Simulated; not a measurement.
# Si2N2H8 (SMILES N[SiH2][SiH2]N) at BHLYP/6-31G(d) (spherical functions)

Aim: the electronic atomisation energy of Si2N2H8 at BHLYP/6-31G* (spherical functions), from 4 runs. 

The calculation is run with an electronic-structure code.

41 further runs of the same task are left out: 41 set aside as unsound or not needed. Runs told in other sessions of the task aren't counted.

### 1 The system as given

Si2N2H8: 12 atoms, total charge 0, spin state singlet. As SMILES, `N[SiH2][SiH2]N`. The coordinates come from a PBE0-D4/def2-TZVP relaxation. This is one conformer, not always the lowest.

Bond lengths: N1–Si2 1.729 Å, Si2–Si3 2.351 Å, Si3–N4 1.729 Å, N1–H5 1.009 Å, N1–H6 1.008 Å, Si2–H7 1.497 Å, Si2–H8 1.490 Å, Si3–H9 1.497 Å, Si3–H10 1.490 Å, N4–H11 1.009 Å, N4–H12 1.008 Å. Some angles: N1–Si2–Si3 104.4°, Si2–Si3–N4 104.4°, N1–Si2–H7 115.8°, N1–Si2–H8 107.8°, Si3–Si2–H7 110.7°, Si3–Si2–H8 112.5°, Si2–N1–H5 117.6°, Si2–N1–H6 120.2°, Si2–Si3–H9 110.7°, Si2–Si3–H10 112.5°.

### 2 The energy at BHLYP/6-31G(d) (spherical functions)

Input file in.yaml:

```yaml
crystal:
  periodic: [false, false, false]
  atoms:
    - symbol: "N"
      position_ang: [-1.097900, 1.361200, -0.600700]
    - symbol: Si
      position_ang: [0.237500, 1.274800, 0.494900]
    - symbol: Si
      position_ang: [0.906400, -0.977600, 0.422600]
    - symbol: "N"
      position_ang: [-0.305600, -1.754400, -0.535700]
    - symbol: H
      position_ang: [-1.011200, 0.880200, -1.483000]
    - symbol: H
      position_ang: [-1.608700, 2.223300, -0.711100]
    - symbol: H
      position_ang: [1.390800, 2.179400, 0.189700]
    - symbol: H
      position_ang: [-0.252100, 1.681300, 1.841800]
    - symbol: H
      position_ang: [1.090200, -1.519500, 1.806200]
    - symbol: H
      position_ang: [2.216100, -1.161900, -0.262900]
    - symbol: H
      position_ang: [-1.268400, -1.510600, -0.360100]
    - symbol: H
      position_ang: [-0.219800, -2.731700, -0.767700]
basis:
  gaussian: {orbitals: 6-31G_st_-spherical.json}
hamiltonian: {xc: {name: BHLYP}}
accuracy: high
output: {orbitals: {seedname: orbitals}}
```

The basis set 6-31G* is read from a file made from the Basis Set Exchange's data (not shown).

The run is started by

```bash
$ dft run in.yaml --threads 1 --pin off --max-ram 2610MiB --events-out events.jsonl --progress --plain --runs-dir runs
```

Output:

```text
Warning: RAYON_NUM_THREADS=1 ignored (pool sized by the plan → 1); use --threads N
Functional definition: BHLYP
  name "BHLYP"
  parameter a = 0.5
  exchange = (1 - a)*b88_x + a*exact_x
  correlation = lyp_c
1921 factors; integrals over basis functions are off by at most 3.9e-9 eV
mean field evaluation 1: about -18856.8746 eV, gradient 5.8e1 eV
mean field evaluation 2: about -18855.4612 eV, gradient 6.1e1 eV
mean field evaluation 4: about -18863.4051 eV, gradient 5.7e-1 eV
mean field evaluation 8: about -18863.4945 eV, gradient 1.8e-2 eV
mean field evaluation 16: about -18863.4945 eV, gradient 2.4e-6 eV
mean field -18863.49454517 eV, -693.2206383992 hartree, gradient 3.4e-8 eV, S^2 0.000000; 0 other end points of the search recorded, 0 dependent functions left out
reference -18863.49457611 eV, -693.2206395360 hartree; 25, 25 occupied and 55, 55 virtual orbitals, 1921 factors
Total energy: -18863.49457611 eV, -693.2206395360 hartree
```

It took 5.1 s on 1 thread of Intel Xeon 6975P-C (Granite Rapids), shared host; peak memory 0.29 GiB.

### 3 The H atom, same level

Input file input.yaml:

```yaml
crystal:
  periodic: [false, false, false]
  atoms:
    - symbol: H
      position_ang: [0.000000, 0.000000, 0.000000]
basis:
  gaussian: {orbitals: "6-31G*"}
magnetization: {spin_polarized: true, initial_magnetization: 1}
hamiltonian: {xc: {name: BHLYP}}
accuracy: high
```

The run is started by

```bash
$ dft run input.yaml --threads 1 --pin off --max-ram 2610MiB --events-out events.jsonl --progress --plain --runs-dir runs
```

Output:

```text
Warning: RAYON_NUM_THREADS=1 ignored (pool sized by the plan → 1); use --threads N
[... 5 set-up lines as earlier in the session ...]
3 factors; integrals over basis functions are off by at most 5.4e-10 eV
mean field evaluation 1: about -13.5143 eV, gradient 7.8e-1 eV
mean field evaluation 2: about -13.5199 eV, gradient 1.3e-1 eV
mean field evaluation 4: about -13.5195 eV, gradient 9.6e-5 eV
mean field evaluation 8: about -13.5195 eV, gradient 6.1e-10 eV
mean field -13.51953907 eV, -0.4968338969 hartree, gradient 6.4e-9 eV, S^2 0.750000; 0 other end points of the search recorded, 0 dependent functions left out
reference -13.51955128 eV, -0.4968343455 hartree; 1, 0 occupied and 1, 2 virtual orbitals, 3 factors
Total energy: -13.51955128 eV, -0.4968343455 hartree
```

Wall time 0.08 s (1 thread of Intel Xeon 6975P-C (Granite Rapids), shared host).

### 4 The N atom

Input file in.yaml:

```yaml
crystal:
  periodic: [false, false, false]
  atoms:
    - {symbol: N, position_ang: [0.000000, 0.000000, 0.000000]}
basis:
  gaussian:
    orbitals: 6-31G_st_-spherical.json
magnetization:
  spin_polarized: true
  initial_magnetization: 3
hamiltonian:
  xc: {name: BHLYP}
accuracy: high
```

The basis set 6-31G* is read from a file made from the Basis Set Exchange's data (not shown).

Run the same way, it converges to -54.57155 Eh (log not shown).

### 5 The Si atom, same level

Input file input.yaml:

```yaml
crystal:
  periodic: [false, false, false]
  atoms:
    - symbol: Si
      position_ang: [0.000000, 0.000000, 0.000000]
basis:
  gaussian: {orbitals: 6-31G_st_-spherical.json}
hamiltonian: {xc: {name: BHLYP}}
magnetization: {spin_polarized: true, initial_magnetization: 2}
accuracy: high
```

The basis set 6-31G* is read from a file made from the Basis Set Exchange's data (not shown).

Run the same way, it converges to -289.35663 Eh (log not shown).

### 6 Results

At BHLYP/6-31G* (spherical functions):

| quantity | value |
| --- | --- |
| molecule: total energy | -693.22064 Eh |
| molecule: HOMO energy | -8.18 eV |
| molecule: LUMO energy | 1.11 eV |
| molecule: HOMO–LUMO gap | 9.29 eV |
| H atom: total energy | -0.49683 Eh |
| H atom: ⟨S²⟩ | 0.750 |
| N atom: total energy | -54.57155 Eh |
| N atom: ⟨S²⟩ | 3.753 |
| Si atom: total energy | -289.35663 Eh |
| Si atom: ⟨S²⟩ | 2.003 |
| electronic atomisation energy | 37.813 eV |

**Reading.** Taking the molecule apart into free atoms costs 37.81 eV (3648 kJ/mol), before zero-point energy and without spin-orbit coupling.
